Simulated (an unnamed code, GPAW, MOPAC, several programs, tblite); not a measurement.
PtOS (Janus 2H monolayer) from semi-empirical methods to plane-wave DFT

PtOS as a Janus 2H monolayer, relaxed with r2SCAN in the unnamed code, was computed with several methods. In-plane lattice: a = 3.342 Å, b = 3.342 Å, γ = 120.0°; thickness between the outer nuclei 2.39 Å. Around Pt lie 3 S at 2.25 Å and 3 O at 2.29 Å; around O lie 3 Pt at 2.29 Å and 1 S at 2.39 Å; around S lie 3 Pt at 2.25 Å and 1 O at 2.39 Å. Note: simulated data, non-magnetic, for a generated structure that need not be the stable one.

```cif
data_structure
_symmetry_space_group_name_H-M 'P 1'
_symmetry_Int_Tables_number 1
_cell_length_a 3.3419
_cell_length_b 3.3419
_cell_length_c 29.5034
_cell_angle_alpha 90.000
_cell_angle_beta 90.000
_cell_angle_gamma 120.000
_cell_volume 285.36
loop_
_atom_site_label
_atom_site_type_symbol
_atom_site_fract_x
_atom_site_fract_y
_atom_site_fract_z
_atom_site_occupancy
Pt1 Pt 0.33333 0.66667 0.30432 1
O1 O 0.66667 0.33333 0.34592 1
S1 S 0.66667 0.33333 0.26491 1
```
The sheet repeats along a and b alone.

Gaps and times are for a single point on this cell. Times are rough, from shared hosts (Arm Neoverse V1), and each method has its own mesh and cell size. PM7 (MOPAC): levels, charges or heat of formation failed a check of plausibility, so no values are given. PM6 (MOPAC), PM7 (MOPAC), GFN1-xTB (tblite), GFN2-xTB (tblite) treat a cluster of cells at its zone centre, which samples few k points: where these miss a band edge, the gap comes out too large for that reason alone. Gaps from k meshes are read at a limited set of points (mesh, symmetry points, PBE's band edges), so each method's own least gap may be somewhat smaller. xTB and the PM methods were fitted mostly to molecules, and can miss a solid's gap by electronvolts. Minimal bases can be far off for gaps. GLLB-SC's gap includes the derivative discontinuity. d marks a direct gap, i an indirect one (no mark: not told apart), a dash a value that wasn't computed or didn't pass its checks.

```
                              method              kind  gap (eV)  atoms computed  processor time
                   GFN1-xTB (tblite)     tight binding      0.73              27
                   GFN2-xTB (tblite)     tight binding      0.86              27
                         PM6 (MOPAC)    semi-empirical      4.31              27
light PBE (260 eV and a coarse mesh)  light plane-wave    0.55 i               3             5 s
                                 PBE         semilocal    0.52 i               3            16 s
              PBE/single zeta (GPAW)       small basis    0.26 i               3
                              r2SCAN         semilocal    0.66 i               3            41 s
                         PM7 (MOPAC)    semi-empirical         –              27
                      GLLB-SC (GPAW)   model potential      1.19               3
```

Against r2SCAN (0.66 eV) and with closed or daggered gaps left aside, the nearest gap at the points sampled is that of GFN1-xTB (tblite) (+0.07 eV) and the farthest that of PM6 (MOPAC) (+3.65 eV). r2SCAN is only a yardstick of convenience: semilocal gaps usually lie below measured ones, which GLLB-SC and hybrids aim to mend.

Spin-orbit coupling is left out, which matters wherever the heavy atoms make up the band edges.
